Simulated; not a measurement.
# NaAuS2 (NaFeO2 type): one cell under locks on the spin (series 2)

Aim: hold or release the moments of NaAuS2 (NaFeO2 type) in several ways at one fixed cell, and compare the energies. Cell and atoms stay fixed. This structure was made by substitution into a known type, so it needn't be the compound's stable form.

Program: an electronic-structure code. Level of theory: DFT LDA+U (U_eff = 6 eV on Au d, around-mean-field double counting), plane waves, PAW, no spin–orbit coupling unless a run says so. These are calculated values, not measurements.

10 further runs of the same task are left out: 10 that didn't finish.

### Step 1. The starting structure

It takes space group R-3m (No. 166, trigonal). Conventional cell: a = 3.899 Å, b = 3.899 Å, c = 21.233 Å, α = 90.00°, β = 90.00°, γ = 120.00°. Na (site symmetry -3m) is surrounded by 6 S at 3.10 Å. Au (site symmetry -3m) is surrounded by 6 S at 2.66 Å. S (site symmetry 3m) is surrounded by 3 Au at 2.66 Å and 3 Na at 3.10 Å.

Structure file:

```
CELL_PARAMETERS angstrom
1.94959 1.12559 7.07775
-1.94959 -1.12559 14.15549
0.00000 -4.50238 14.15549
ATOMIC_POSITIONS crystal
Na 0.50000 0.50000 0.00000
Au 0.00000 0.00000 0.00000
S 0.26670 0.26670 0.00000
S 0.73330 0.73330 0.00000
Na 0.50000 0.50000 0.50000
Au 0.00000 0.00000 0.50000
S 0.26670 0.26670 0.50000
S 0.73330 0.73330 0.50000
```

The runs: total moment locked, 2.00 μB per cell; antiferromagnetic start, free; total moment locked at zero, no site moments, 0.00 μB per cell; no spin polarisation.

An earlier series on this cell reached its lowest free state from «antiferromagnetic site moments held at first, then free», perhaps among other starts.

### Step 2. Total moment locked, 2.00 μB per cell

The input, input.yaml:

```yaml
crystal:
  lattice:
    - [1.9495875, 1.12559487, 7.07774657]
    - [-1.9495875, -1.12559486, 14.15549314]
    - [0.0, -4.50237946, 14.15549314]
  atoms:
    - { symbol: Na, position: [0.5, 0.5, 0.0] }
    - { symbol: Au, position: [0.0, 0.0, 0.0], spin: 1.0 }
    - { symbol: S, position: [0.2667, 0.2667, 0.0] }
    - { symbol: S, position: [0.7333, 0.7333, 0.0] }
    - { symbol: Na, position: [0.5, 0.5, 0.5] }
    - { symbol: Au, position: [0.0, 0.0, 0.5], spin: 1.0 }
    - { symbol: S, position: [0.2667, 0.2667, 0.5] }
    - { symbol: S, position: [0.7333, 0.7333, 0.5] }
basis:
  ecutwfc: 420
  ecutrho_ratio: 4
kpoints:
  mp_grid: { grid: [6, 6, 6] }
hamiltonian:
  xc: lda
  hubbard:
    sites: [{ site: 1, l: d, u_eff: 6.0 }, { site: 5, l: d, u_eff: 6.0 }]
    double_counting: amf
scf:
  occupations: { method: gaussian, width: 0.05 }
  lower_state_search: "off"
  max_iter: 150
output:
  forces: true
  stress: true
  eigenvalues: true
  populations: true
  hubbard: { sites: [{ site: 1, l: d }, { site: 5, l: d }] }
magnetization:
  spin_polarized: true
  initial_magnetization: 2.0
  spin_locking: { lock_magnetization: hard }
```

The lock stays on to the end, so the result is a constrained state.

Command:

```
$ dft run input.yaml --threads 4 --pin off --max-ram 6144MiB --backend cpu --events-out ev --progress --plain --runs-dir out
```

Log, cut to the lines that bear on the results:

```text
Warning: output.stress: scf.convergence.dr2_threshold = 1e-7 eV (the SCF's general default) is looser than the 8e-10 eV advised for a printed stress (1e-10 eV for each atom of the cell: 8). What an SCF threshold leaves in a stress goes as its square root, and in the free energy as the [...]
Warning: RAYON_NUM_THREADS=4 ignored (pool sized by the plan → 4); use --threads N
[...]
Na: projections on atomic orbitals take those of the free atom [He] 2s2 2p6 3s1, of charge +0.00 (hamiltonian.pseudopotentials.projection_atoms); the dataset's partial waves leave at most 1.8e-8 of an orbital's norm unspanned inside its sphere
Au: projections on atomic orbitals take those of the free atom [Kr 4d10 4f14] 5s2 5p6 5d10 6s1, of charge +0.00 (hamiltonian.pseudopotentials.projection_atoms); the dataset's partial waves leave at most 9.9e-5 of an orbital's norm unspanned inside its sphere
[...]
  Au1 d_5D up     Tr n = 4.8548  λ = 0.930 0.941 0.994 0.994 0.996  [xz 0.47 (Eg 1.00) Eg(1.00)/Ag(1.00) | yz 0.48 (Eg 1.00) Eg(1.00)/Bg(1.00) | 2× x2-y2 0.32 (T2g 1.00) Eg(1.00)/Ag(0.50) | z2 1.00 (T2g 1.00) A1g(1.00)/Ag(1.00)]
  Au1 d_5D dn     Tr n = 4.5291  λ = 0.748 0.802 0.993 0.993 0.993  [yz 0.49 (Eg 1.00) Eg(1.00)/Bg(1.00) | xz 0.48 (Eg 1.00) Eg(1.00)/Ag(1.00) | 3× z2 0.33 (T2g 1.00) Eg(0.67)/Ag(0.67)]
  Au5 d_5D: site group D3d (-3m); on the run's cell C2h (2/m)
  Au5 d_5D up     Tr n = 4.8548  λ = 0.930 0.941 0.994 0.994 0.996  [xz 0.47 (Eg 1.00) Eg(1.00)/Ag(1.00) | yz 0.48 (Eg 1.00) Eg(1.00)/Bg(1.00) | 2× x2-y2 0.32 (T2g 1.00) Eg(1.00)/Ag(0.50) | z2 1.00 (T2g 1.00) A1g(1.00)/Ag(1.00)]
  Au5 d_5D dn     Tr n = 4.5291  λ = 0.748 0.802 0.993 0.993 0.993  [yz 0.49 (Eg 1.00) Eg(1.00)/Bg(1.00) | xz 0.48 (Eg 1.00) Eg(1.00)/Ag(1.00) | 3× z2 0.33 (T2g 1.00) Eg(0.67)/Ag(0.67)]
  Tr n, λ and their labels are of the run-group-symmetrised matrices; stabiliser: 8 of 16 elements of G0×{1,Θ} (closed), max defect 3.7e-15 at τ = 3.0e-4
```

Wall time 82 s (4 threads of Arm Neoverse N1, shared host); peak memory 1.5 GiB.

It ends with no gap, pressure -9.9 GPa, moments in spheres Au 0.35; S 0.23 μB, largest force component 0.91 eV/Å, 8 symmetry operations imposed.

How the shells are filled (orbitals counted by the eigenvalues of the occupation matrices):

```csv
shell,channel,electrons,over 0.8,0.2 to 0.8,under 0.2
Au 5d (atom 2),up,4.85,5,0,0
Au 5d (atom 2),down,4.53,4,1,0
```

(Part 1 of 4 ends here.)
